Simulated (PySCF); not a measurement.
# CH₉GeNOSi: core binding energies at several levels of theory, part 3 of 3

PySCF 2.14.0. Atoms count from 0. The steps go on from the part before.

**8. X-ray photoelectron lines: SCAN, X2C**

The job: settings as JSON, then the geometry in Å.

```
{"job": {"kind": "xps", "basis": "pcX-1"}, "charge": 0, "multiplicity": 1}
C     -2.237084    -0.645626     0.279788
N     -1.594336     0.488027     0.896643
Si    -0.058824     1.116021     0.458159
O      1.232385     0.165187     0.898225
Ge     2.665170    -0.521057     0.109596
H     -3.331478    -0.513626     0.225790
H     -1.881220    -0.755694    -0.757248
H     -2.041128    -1.606752     0.792522
H     -1.948830     0.714975     1.819102
H      0.063576     2.429085     1.152788
H     -0.027259     1.249477    -1.033123
H      2.391434    -0.645678    -1.403151
H      3.861812     0.412602     0.366993
H      2.897903    -1.900400     0.745242
```

Level: delta-SCF UKS SCAN, pcX-1 on the ionised atom, pcseg-1 elsewhere, spin-free X2C.

The log of the run:

```text
ground state, core basis on atom 0 (C), 142 functions
  cycle   1  E = -2557.38600568  |g| = 8.26e-01
  cycle   2  E = -2556.78866968  |g| = 1.85e+00
  cycle   3  E = -2557.51382760  |g| = 2.16e-01
  cycle   4  E = -2557.52195221  |g| = 1.17e-01
  cycle   5  E = -2557.52500700  |g| = 2.36e-02
  cycle   6  E = -2557.52514800  |g| = 6.66e-03
  cycle   7  E = -2557.52515501  |g| = 1.37e-03
  cycle   8  E = -2557.52515523  |g| = 4.22e-04
  E(ground) = -2557.69710999 Eh
hole in C 1s of atom 0
  cycle   1  E = -2546.25972189  |g| = 1.50e+00
  cycle   2  E = -2544.95220593  |g| = 2.08e+00
  cycle   3  E = -2546.66843379  |g| = 5.47e-01
  cycle   4  E = -2546.72665592  |g| = 4.51e-01
  cycle   5  E = -2546.80354335  |g| = 1.16e-01
  cycle   6  E = -2546.80761040  |g| = 5.84e-02
  cycle   7  E = -2546.80899604  |g| = 8.26e-03
  cycle   8  E = -2546.80904817  |g| = 3.72e-03
  cycle   9  E = -2546.80906474  |g| = 1.48e-03
  cycle  10  E = -2546.80906914  |g| = 4.93e-04
  E(ion) = -2546.97987276 Eh   <S^2> = 0.7698   hole on atom = 1.000   binding energy = 291.631 eV
ground state, core basis on atom 1 (N), 142 functions
  cycle   1  E = -2557.52576735  |g| = 5.14e-02
  cycle   2  E = -2557.52518526  |g| = 7.20e-02
  cycle   3  E = -2557.52626946  |g| = 9.07e-03
  cycle   4  E = -2557.52628311  |g| = 5.97e-03
  cycle   5  E = -2557.52629185  |g| = 1.52e-03
  cycle   6  E = -2557.52629148  |g| = 2.66e-04
  E(ground) = -2557.69651769 Eh
hole in N 1s of atom 1
  cycle   1  E = -2541.96408592  |g| = 1.86e+00
  cycle   2  E = -2541.29390857  |g| = 2.07e+00
  cycle   3  E = -2542.60286930  |g| = 4.23e-01
  cycle   4  E = -2542.63079326  |g| = 2.96e-01
  cycle   5  E = -2542.66321182  |g| = 7.65e-02
  cycle   6  E = -2542.66550952  |g| = 9.48e-03
  cycle   7  E = -2542.66555380  |g| = 3.62e-03
  cycle   8  E = -2542.66555907  |g| = 1.26e-03
  cycle   9  E = -2542.66556021  |g| = 5.56e-04
  cycle  10  E = -2542.66556014  |g| = 1.52e-04
  E(ion) = -2542.83533365 Eh   <S^2> = 0.7648   hole on atom = 1.000   binding energy = 404.393 eV
ground state, core basis on atom 2 (Si), 154 functions
  cycle   1  E = -2557.62619051  |g| = 1.86e-01
  cycle   2  E = -2557.62566218  |g| = 7.16e-02
  cycle   3  E = -2557.62525924  |g| = 7.87e-02
  cycle   4  E = -2557.62663567  |g| = 9.54e-03
  cycle   5  E = -2557.62664494  |g| = 3.87e-03
  cycle   6  E = -2557.62664781  |g| = 4.32e-04
  E(ground) = -2557.75705788 Eh
hole in Si 1s of atom 2
  cycle   1  E = -2488.68746259  |g| = 4.35e+00
  cycle   2  E = -2488.81529357  |g| = 2.10e+00
  cycle   3  E = -2489.38823792  |g| = 7.95e-01
  cycle   4  E = -2489.67912701  |g| = 3.41e-01
  cycle   5  E = -2489.72526353  |g| = 1.33e-01
  cycle   6  E = -2489.73392870  |g| = 3.03e-02
  cycle   7  E = -2489.73400381  |g| = 2.81e-02
  cycle   8  E = -2489.73431717  |g| = 5.59e-03
  cycle   9  E = -2489.73433106  |g| = 1.76e-03
  cycle  10  E = -2489.73433126  |g| = 3.22e-04
  E(ion) = -2489.87395307 Eh   <S^2> = 0.7520   hole on atom = 1.000   binding energy = 1847.193 eV
hole in Si 2p of atom 2
  cycle   1  E = -2553.34742194  |g| = 1.23e+00
  cycle   2  E = -2553.22972162  |g| = 1.09e+00
  cycle   3  E = -2553.60953291  |g| = 3.22e-01
  cycle   4  E = -2553.65626878  |g| = 1.31e-01
  cycle   5  E = -2553.66333444  |g| = 4.07e-02
  cycle   6  E = -2553.66416855  |g| = 9.34e-03
  cycle   7  E = -2553.66419197  |g| = 6.98e-03
  cycle   8  E = -2553.66420811  |g| = 2.22e-03
  cycle   9  E = -2553.66421079  |g| = 3.40e-04
  E(ion) = -2553.80614375 Eh   <S^2> = 0.7512   hole on atom = 1.003   binding energy = 107.510 eV
  2p3/2 = 107.282 eV   2p1/2 = 107.904 eV
ground state, core basis on atom 3 (O), 142 functions
  cycle   1  E = -2557.53059169  |g| = 3.80e-02
  cycle   2  E = -2557.53031914  |g| = 4.96e-02
  cycle   3  E = -2557.53079872  |g| = 1.84e-02
  cycle   4  E = -2557.53085206  |g| = 4.24e-03
  cycle   5  E = -2557.53085756  |g| = 1.00e-03
  cycle   6  E = -2557.53085574  |g| = 3.33e-04
  E(ground) = -2557.70008693 Eh
hole in O 1s of atom 3
  cycle   1  E = -2536.95044705  |g| = 2.23e+00
  cycle   2  E = -2536.20187527  |g| = 2.31e+00
  cycle   3  E = -2537.64921466  |g| = 5.80e-01
  cycle   4  E = -2537.67278223  |g| = 4.74e-01
  cycle   5  E = -2537.78413149  |g| = 8.63e-02
  cycle   6  E = -2537.78753301  |g| = 1.28e-02
  cycle   7  E = -2537.78762218  |g| = 4.19e-03
  cycle   8  E = -2537.78763381  |g| = 1.44e-03
  cycle   9  E = -2537.78763248  |g| = 5.76e-04
  cycle  10  E = -2537.78763291  |g| = 1.89e-04
  E(ion) = -2537.95894494 Eh   <S^2> = 0.7626   hole on atom = 1.000   binding energy = 537.184 eV
```

It took 24 s on 1 thread of Arm Neoverse V2, shared host; peak memory 0.53 GiB.

Binding energies by hole, beside the orbital energy of the ground state; the difference holds orbital relaxation and, for a density functional, its self-interaction error:

```
       hole  stands for                  environment  ΔSCF (eV; 2p as the shell's mean)  −ε (eV)   ⟨S²⟩
  C1s on C0          C0    methyl carbon bonded to N                             291.63    274.2  0.770
  N1s on N1          N1  nitrogen bonded to C, Si, H                             404.39    385.3  0.765
Si1s on Si2         Si2  silicon bonded to N, O, 2 H                            1847.19   1793.7  0.752
Si2p on Si2         Si2  silicon bonded to N, O, 2 H                             107.49     96.5  0.751
  O1s on O3          O3      oxygen bonded to Ge, Si                             537.18    516.0  0.763
```

With the spin-orbit splitting: Si2 2p3/2 107.28, 2p1/2 107.90 eV. The table gives each 2p level as the mean over the whole 2p shell (two parts 2p3/2, one part 2p1/2), which differs a little from the single hole in the log.

**9. X-ray photoelectron lines: SCAN, X2C**

Same as in step 8 but for these lines:

```diff
@@ -1,2 +1,2 @@
-{"job": {"kind": "xps", "basis": "pcX-1"}, "charge": 0, "multiplicity": 1}
+{"job": {"kind": "xps", "basis": "def2-TZVP"}, "charge": 0, "multiplicity": 1}
 C     -2.237084    -0.645626     0.279788
```

Level: delta-SCF UKS SCAN, def2-TZVP on the ionised atom, pcseg-1 elsewhere, spin-free X2C.

The log of the run:

```text
ground state, core basis on atom 0 (C), 149 functions
  cycle   1  E = -2557.40263188  |g| = 8.31e-01
  cycle   2  E = -2556.79920798  |g| = 1.86e+00
  cycle   3  E = -2557.53269862  |g| = 2.18e-01
  cycle   4  E = -2557.54095946  |g| = 1.17e-01
  cycle   5  E = -2557.54401645  |g| = 2.49e-02
  cycle   6  E = -2557.54417328  |g| = 7.02e-03
  cycle   7  E = -2557.54418329  |g| = 1.45e-03
  cycle   8  E = -2557.54418857  |g| = 4.39e-04
  E(ground) = -2557.71643316 Eh
hole in C 1s of atom 0
  cycle   1  E = -2546.27796898  |g| = 1.46e+00
  cycle   2  E = -2545.04459780  |g| = 1.94e+00
  cycle   3  E = -2546.66481846  |g| = 5.58e-01
  cycle   4  E = -2546.73713302  |g| = 4.38e-01
  cycle   5  E = -2546.80987063  |g| = 1.10e-01
  cycle   6  E = -2546.81359818  |g| = 5.63e-02
  cycle   7  E = -2546.81489847  |g| = 9.04e-03
  cycle   8  E = -2546.81495710  |g| = 3.85e-03
  cycle   9  E = -2546.81497530  |g| = 1.52e-03
  cycle  10  E = -2546.81497597  |g| = 6.25e-04
  cycle  11  E = -2546.81497764  |g| = 1.53e-04
  E(ion) = -2546.98577536 Eh   <S^2> = 0.7690   hole on atom = 1.000   binding energy = 291.996 eV
ground state, core basis on atom 1 (N), 149 functions
  cycle   1  E = -2557.55736296  |g| = 2.17e-02
  cycle   2  E = -2557.55732614  |g| = 2.45e-02
  cycle   3  E = -2557.55745963  |g| = 5.41e-03
  cycle   4  E = -2557.55746255  |g| = 2.98e-03
  cycle   5  E = -2557.55746448  |g| = 8.01e-04
  cycle   6  E = -2557.55746500  |g| = 2.93e-04
  E(ground) = -2557.72822399 Eh
hole in N 1s of atom 1
  cycle   1  E = -2541.99091934  |g| = 1.81e+00
  cycle   2  E = -2541.34782691  |g| = 1.90e+00
  cycle   3  E = -2542.59184950  |g| = 4.75e-01
  cycle   4  E = -2542.64327795  |g| = 2.94e-01
  cycle   5  E = -2542.67520995  |g| = 7.82e-02
  cycle   6  E = -2542.67765391  |g| = 8.83e-03
  cycle   7  E = -2542.67769472  |g| = 3.30e-03
  cycle   8  E = -2542.67769984  |g| = 1.37e-03
  cycle   9  E = -2542.67770136  |g| = 4.94e-04
  E(ion) = -2542.84755292 Eh   <S^2> = 0.7641   hole on atom = 1.000   binding energy = 404.924 eV
ground state, core basis on atom 2 (Si), 151 functions
  cycle   1  E = -2557.58051974  |g| = 5.59e-02
  cycle   2  E = -2557.58050483  |g| = 5.01e-02
  cycle   3  E = -2557.58091383  |g| = 1.23e-02
  cycle   4  E = -2557.58093732  |g| = 4.62e-03
  cycle   5  E = -2557.58093913  |g| = 8.16e-04
  cycle   6  E = -2557.58094087  |g| = 3.40e-04
  E(ground) = -2557.71213034 Eh
hole in Si 1s of atom 2
  cycle   1  E = -2488.62530662  |g| = 2.95e+00
  cycle   2  E = -2488.64079009  |g| = 1.76e+00
  cycle   3  E = -2489.24786188  |g| = 7.31e-01
  cycle   4  E = -2489.52862426  |g| = 2.41e-01
  cycle   5  E = -2489.54863418  |g| = 1.10e-01
  cycle   6  E = -2489.55475046  |g| = 1.91e-02
  cycle   7  E = -2489.55480904  |g| = 1.50e-02
  cycle   8  E = -2489.55490220  |g| = 4.02e-03
  cycle   9  E = -2489.55490950  |g| = 9.18e-04
  cycle  10  E = -2489.55490981  |g| = 2.87e-04
  E(ion) = -2489.69491692 Eh   <S^2> = 0.7518   hole on atom = 1.000   binding energy = 1850.843 eV
hole in Si 2p of atom 2
  cycle   1  E = -2553.30397857  |g| = 1.19e+00
  cycle   2  E = -2553.14381672  |g| = 1.07e+00
  cycle   3  E = -2553.54901183  |g| = 3.67e-01
  cycle   4  E = -2553.61122439  |g| = 1.32e-01
  cycle   5  E = -2553.61860782  |g| = 3.82e-02
  cycle   6  E = -2553.61930611  |g| = 1.21e-02
  cycle   7  E = -2553.61935174  |g| = 6.12e-03
  cycle   8  E = -2553.61936610  |g| = 1.83e-03
  cycle   9  E = -2553.61936706  |g| = 4.00e-04
  E(ion) = -2553.76346583 Eh   <S^2> = 0.7513   hole on atom = 1.003   binding energy = 107.449 eV
  2p3/2 = 107.227 eV   2p1/2 = 107.839 eV
ground state, core basis on atom 3 (O), 149 functions
  cycle   1  E = -2557.57435623  |g| = 8.16e-02
  cycle   2  E = -2557.56941290  |g| = 1.81e-01
  cycle   3  E = -2557.57557303  |g| = 8.77e-03
  cycle   4  E = -2557.57557961  |g| = 1.93e-03
  cycle   5  E = -2557.57558266  |g| = 6.63e-04
  cycle   6  E = -2557.57558257  |g| = 2.66e-04
  E(ground) = -2557.74513988 Eh
hole in O 1s of atom 3
  cycle   1  E = -2536.99074161  |g| = 2.15e+00
  cycle   2  E = -2536.30602213  |g| = 2.07e+00
  cycle   3  E = -2537.63853696  |g| = 6.39e-01
  cycle   4  E = -2537.71773558  |g| = 4.29e-01
  cycle   5  E = -2537.80553228  |g| = 1.04e-01
  cycle   6  E = -2537.81048094  |g| = 8.70e-03
  cycle   7  E = -2537.81051924  |g| = 4.46e-03
  cycle   8  E = -2537.81053588  |g| = 1.33e-03
  cycle   9  E = -2537.81053537  |g| = 6.05e-04
  cycle  10  E = -2537.81053456  |g| = 1.95e-04
  E(ion) = -2537.98235012 Eh   <S^2> = 0.7624   hole on atom = 1.000   binding energy = 537.773 eV
```

Wall time 27 s (1 thread of Arm Neoverse V2, shared host); peak memory 0.48 GiB.

The holes in one table. −ε is the ground-state orbital energy:

```
       hole  stands for                  environment  ΔSCF (eV; 2p as the shell's mean)  −ε (eV)   ⟨S²⟩
  C1s on C0          C0    methyl carbon bonded to N                             292.00    274.2  0.769
  N1s on N1          N1  nitrogen bonded to C, Si, H                             404.92    385.4  0.764
Si1s on Si2         Si2  silicon bonded to N, O, 2 H                            1850.84   1794.6  0.752
Si2p on Si2         Si2  silicon bonded to N, O, 2 H                             107.43     96.4  0.751
  O1s on O3          O3      oxygen bonded to Ge, Si                             537.77    516.1  0.762
```

With the spin-orbit splitting: Si2 2p3/2 107.23, 2p1/2 107.84 eV. The table gives each 2p level as the mean over the whole 2p shell (two parts 2p3/2, one part 2p1/2), which differs a little from the single hole in the log.

**10. Core holes by ΔSCF: SCAN, non-relativistic**

Same as in step 9 but for these lines:

```diff
@@ -1,2 +1,2 @@
-{"job": {"kind": "xps", "basis": "def2-TZVP"}, "charge": 0, "multiplicity": 1}
+{"job": {"kind": "xps", "x2c": false}, "charge": 0, "multiplicity": 1}
 C     -2.237084    -0.645626     0.279788
```

Method: delta-SCF UKS SCAN, pcX-2 on the ionised atom, pcseg-1 elsewhere, non-relativistic.

The log of the run:

```text
ground state, core basis on atom 0 (C), 163 functions
  cycle   1  E = -2539.53135948  |g| = 8.45e-01
  cycle   2  E = -2538.94024644  |g| = 1.85e+00
  cycle   3  E = -2539.66391246  |g| = 2.25e-01
  cycle   4  E = -2539.67289494  |g| = 1.18e-01
  cycle   5  E = -2539.67598895  |g| = 2.77e-02
  cycle   6  E = -2539.67617520  |g| = 6.97e-03
  cycle   7  E = -2539.67619107  |g| = 1.64e-03
  cycle   8  E = -2539.67618800  |g| = 5.04e-04
  cycle   9  E = -2539.67618823  |g| = 6.97e-05
  E(ground) = -2539.84641116 Eh
hole in C 1s of atom 0
  cycle   1  E = -2528.41173214  |g| = 1.50e+00
  cycle   2  E = -2527.06866544  |g| = 2.12e+00
  cycle   3  E = -2528.83114977  |g| = 5.32e-01
  cycle   4  E = -2528.88123825  |g| = 4.52e-01
  cycle   5  E = -2528.95900491  |g| = 1.14e-01
  cycle   6  E = -2528.96292561  |g| = 5.67e-02
  cycle   7  E = -2528.96421945  |g| = 9.89e-03
  cycle   8  E = -2528.96428482  |g| = 4.15e-03
  cycle   9  E = -2528.96430038  |g| = 1.84e-03
  cycle  10  E = -2528.96430227  |g| = 5.84e-04
  cycle  11  E = -2528.96430362  |g| = 1.68e-04
  E(ion) = -2529.13339417 Eh   <S^2> = 0.7707   hole on atom = 1.000   binding energy = 291.516 eV
ground state, core basis on atom 1 (N), 163 functions
  cycle   1  E = -2539.69048561  |g| = 4.85e-02
  cycle   2  E = -2539.69042589  |g| = 2.71e-02
  cycle   3  E = -2539.69048141  |g| = 2.21e-02
  cycle   4  E = -2539.69057601  |g| = 5.22e-03
  cycle   5  E = -2539.69058413  |g| = 9.42e-04
  cycle   6  E = -2539.69058173  |g| = 3.44e-04
  E(ground) = -2539.85933196 Eh
hole in N 1s of atom 1
  cycle   1  E = -2524.13103671  |g| = 1.86e+00
  cycle   2  E = -2523.44294968  |g| = 2.10e+00
  cycle   3  E = -2524.77942332  |g| = 4.10e-01
  cycle   4  E = -2524.80365610  |g| = 2.97e-01
  cycle   5  E = -2524.83616797  |g| = 7.75e-02
  cycle   6  E = -2524.83850041  |g| = 9.90e-03
  cycle   7  E = -2524.83855016  |g| = 4.04e-03
  cycle   8  E = -2524.83855908  |g| = 1.43e-03
  cycle   9  E = -2524.83856107  |g| = 6.32e-04
  cycle  10  E = -2524.83855989  |g| = 1.83e-04
  E(ion) = -2525.00660632 Eh   <S^2> = 0.7654   hole on atom = 1.000   binding energy = 404.163 eV
ground state, core basis on atom 2 (Si), 174 functions
  cycle   1  E = -2539.72449706  |g| = 3.92e-02
  cycle   2  E = -2539.72450224  |g| = 3.39e-02
  cycle   3  E = -2539.72473516  |g| = 8.94e-03
  cycle   4  E = -2539.72474010  |g| = 7.57e-03
  cycle   5  E = -2539.72475481  |g| = 7.87e-04
  cycle   6  E = -2539.72475213  |g| = 2.21e-04
  E(ground) = -2539.85487104 Eh
hole in Si 1s of atom 2
  cycle   1  E = -2470.95681979  |g| = 4.32e+00
  cycle   2  E = -2470.98940462  |g| = 2.17e+00
  cycle   3  E = -2471.60176335  |g| = 8.58e-01
  cycle   4  E = -2471.94301653  |g| = 3.55e-01
  cycle   5  E = -2471.99067662  |g| = 1.39e-01
  cycle   6  E = -2472.00020439  |g| = 2.47e-02
  cycle   7  E = -2472.00042076  |g| = 9.27e-03
  cycle   8  E = -2472.00046024  |g| = 3.06e-03
  cycle   9  E = -2472.00046738  |g| = 6.96e-04
  cycle  10  E = -2472.00046541  |g| = 3.09e-04
  E(ion) = -2472.13824952 Eh   <S^2> = 0.7521   hole on atom = 1.000   binding energy = 1842.663 eV
hole in Si 2p of atom 2
  cycle   1  E = -2535.45166926  |g| = 1.23e+00
  cycle   2  E = -2535.28708106  |g| = 1.14e+00
  cycle   3  E = -2535.70796491  |g| = 3.53e-01
  cycle   4  E = -2535.76300121  |g| = 1.38e-01
  cycle   5  E = -2535.77059682  |g| = 4.51e-02
  cycle   6  E = -2535.77161796  |g| = 8.80e-03
  cycle   7  E = -2535.77163501  |g| = 5.98e-03
  cycle   8  E = -2535.77164698  |g| = 2.81e-03
  cycle   9  E = -2535.77164919  |g| = 4.80e-04
  E(ion) = -2535.91360641 Eh   <S^2> = 0.7516   hole on atom = 1.003   binding energy = 107.247 eV
  2p3/2 = 107.026 eV   2p1/2 = 107.644 eV
ground state, core basis on atom 3 (O), 163 functions
  cycle   1  E = -2539.70841644  |g| = 8.54e-02
  cycle   2  E = -2539.70477712  |g| = 1.58e-01
  cycle   3  E = -2539.70932362  |g| = 1.97e-02
  cycle   4  E = -2539.70938737  |g| = 4.59e-03
  cycle   5  E = -2539.70939712  |g| = 5.26e-04
  cycle   6  E = -2539.70939707  |g| = 8.65e-05
  E(ground) = -2539.87707330 Eh
hole in O 1s of atom 3
  cycle   1  E = -2519.14071095  |g| = 2.23e+00
  cycle   2  E = -2518.42137876  |g| = 2.33e+00
  cycle   3  E = -2519.86106504  |g| = 5.55e-01
  cycle   4  E = -2519.86902501  |g| = 4.77e-01
  cycle   5  E = -2519.98243909  |g| = 8.51e-02
  cycle   6  E = -2519.98572806  |g| = 1.36e-02
  cycle   7  E = -2519.98583047  |g| = 4.15e-03
  cycle   8  E = -2519.98584051  |g| = 1.55e-03
  cycle   9  E = -2519.98584122  |g| = 6.13e-04
  cycle  10  E = -2519.98584257  |g| = 2.21e-04
  E(ion) = -2520.15527611 Eh   <S^2> = 0.7633   hole on atom = 1.000   binding energy = 536.657 eV
```

Run time: 27 s. Hardware: 1 thread of Arm Neoverse V2, shared host; peak memory 0.59 GiB.

Binding energies by hole, beside the orbital energy of the ground state; the difference holds orbital relaxation and, for a density functional, its self-interaction error:

```
       hole  stands for                  environment  ΔSCF (eV; 2p as the shell's mean)  −ε (eV)   ⟨S²⟩
  C1s on C0          C0    methyl carbon bonded to N                             291.52    274.2  0.771
  N1s on N1          N1  nitrogen bonded to C, Si, H                             404.16    385.3  0.765
Si1s on Si2         Si2  silicon bonded to N, O, 2 H                            1842.66   1789.5  0.752
Si2p on Si2         Si2  silicon bonded to N, O, 2 H                             107.23     96.4  0.752
  O1s on O3          O3      oxygen bonded to Ge, Si                             536.66    515.7  0.763
```

With the spin-orbit splitting: Si2 2p3/2 107.03, 2p1/2 107.64 eV. The table gives each 2p level as the mean over the whole 2p shell (two parts 2p3/2, one part 2p1/2), which differs a little from the single hole in the log.

**11. Summary of results**

This closing draws on all 3 parts.

```
                                           quantity                 value
                                        point group                    C1
               rotational constants (main isotopes)  6.36, 0.91, 0.84 GHz
                   C1s binding energies, SCAN/pcX-2          C0 291.62 eV
                   N1s binding energies, SCAN/pcX-2          N1 404.37 eV
                  Si1s binding energies, SCAN/pcX-2        Si2 1847.00 eV
                  Si2p binding energies, SCAN/pcX-2         Si2 107.18 eV
                   O1s binding energies, SCAN/pcX-2          O3 537.02 eV
                  C1s binding energies, B3LYP/pcX-2          C0 291.69 eV
                  N1s binding energies, B3LYP/pcX-2          N1 404.27 eV
                 Si1s binding energies, B3LYP/pcX-2        Si2 1845.72 eV
                 Si2p binding energies, B3LYP/pcX-2         Si2 107.20 eV
                  O1s binding energies, B3LYP/pcX-2          O3 536.76 eV
                   C1s binding energies, PBE0/pcX-2          C0 291.11 eV
                   N1s binding energies, PBE0/pcX-2          N1 403.84 eV
                  Si1s binding energies, PBE0/pcX-2        Si2 1844.84 eV
                  Si2p binding energies, PBE0/pcX-2         Si2 106.84 eV
                   O1s binding energies, PBE0/pcX-2          O3 536.28 eV
                    C1s binding energies, PBE/pcX-2          C0 290.72 eV
                    N1s binding energies, PBE/pcX-2          N1 403.55 eV
                   Si1s binding energies, PBE/pcX-2        Si2 1843.62 eV
                   Si2p binding energies, PBE/pcX-2         Si2 106.45 eV
                    O1s binding energies, PBE/pcX-2          O3 536.02 eV
                     C1s binding energies, HF/pcX-2          C0 291.52 eV
                     N1s binding energies, HF/pcX-2          N1 403.84 eV
                    Si1s binding energies, HF/pcX-2        Si2 1848.13 eV
                    Si2p binding energies, HF/pcX-2         Si2 106.81 eV
                     O1s binding energies, HF/pcX-2          O3 536.28 eV
                   C1s binding energies, SCAN/pcX-1          C0 291.63 eV
                   N1s binding energies, SCAN/pcX-1          N1 404.39 eV
                  Si1s binding energies, SCAN/pcX-1        Si2 1847.19 eV
                  Si2p binding energies, SCAN/pcX-1         Si2 107.49 eV
                   O1s binding energies, SCAN/pcX-1          O3 537.18 eV
               C1s binding energies, SCAN/def2-TZVP          C0 292.00 eV
               N1s binding energies, SCAN/def2-TZVP          N1 404.92 eV
              Si1s binding energies, SCAN/def2-TZVP        Si2 1850.84 eV
              Si2p binding energies, SCAN/def2-TZVP         Si2 107.43 eV
               O1s binding energies, SCAN/def2-TZVP          O3 537.77 eV
 C1s binding energies, SCAN/pcX-2, non-relativistic          C0 291.52 eV
 N1s binding energies, SCAN/pcX-2, non-relativistic          N1 404.16 eV
Si1s binding energies, SCAN/pcX-2, non-relativistic        Si2 1842.66 eV
Si2p binding energies, SCAN/pcX-2, non-relativistic         Si2 107.23 eV
 O1s binding energies, SCAN/pcX-2, non-relativistic          O3 536.66 eV
```

In words: Over 25 steps the energy fell by 0.459 eV; of the close pairs, O3–Ge4 changed most, 1.688 to 1.774 Å.
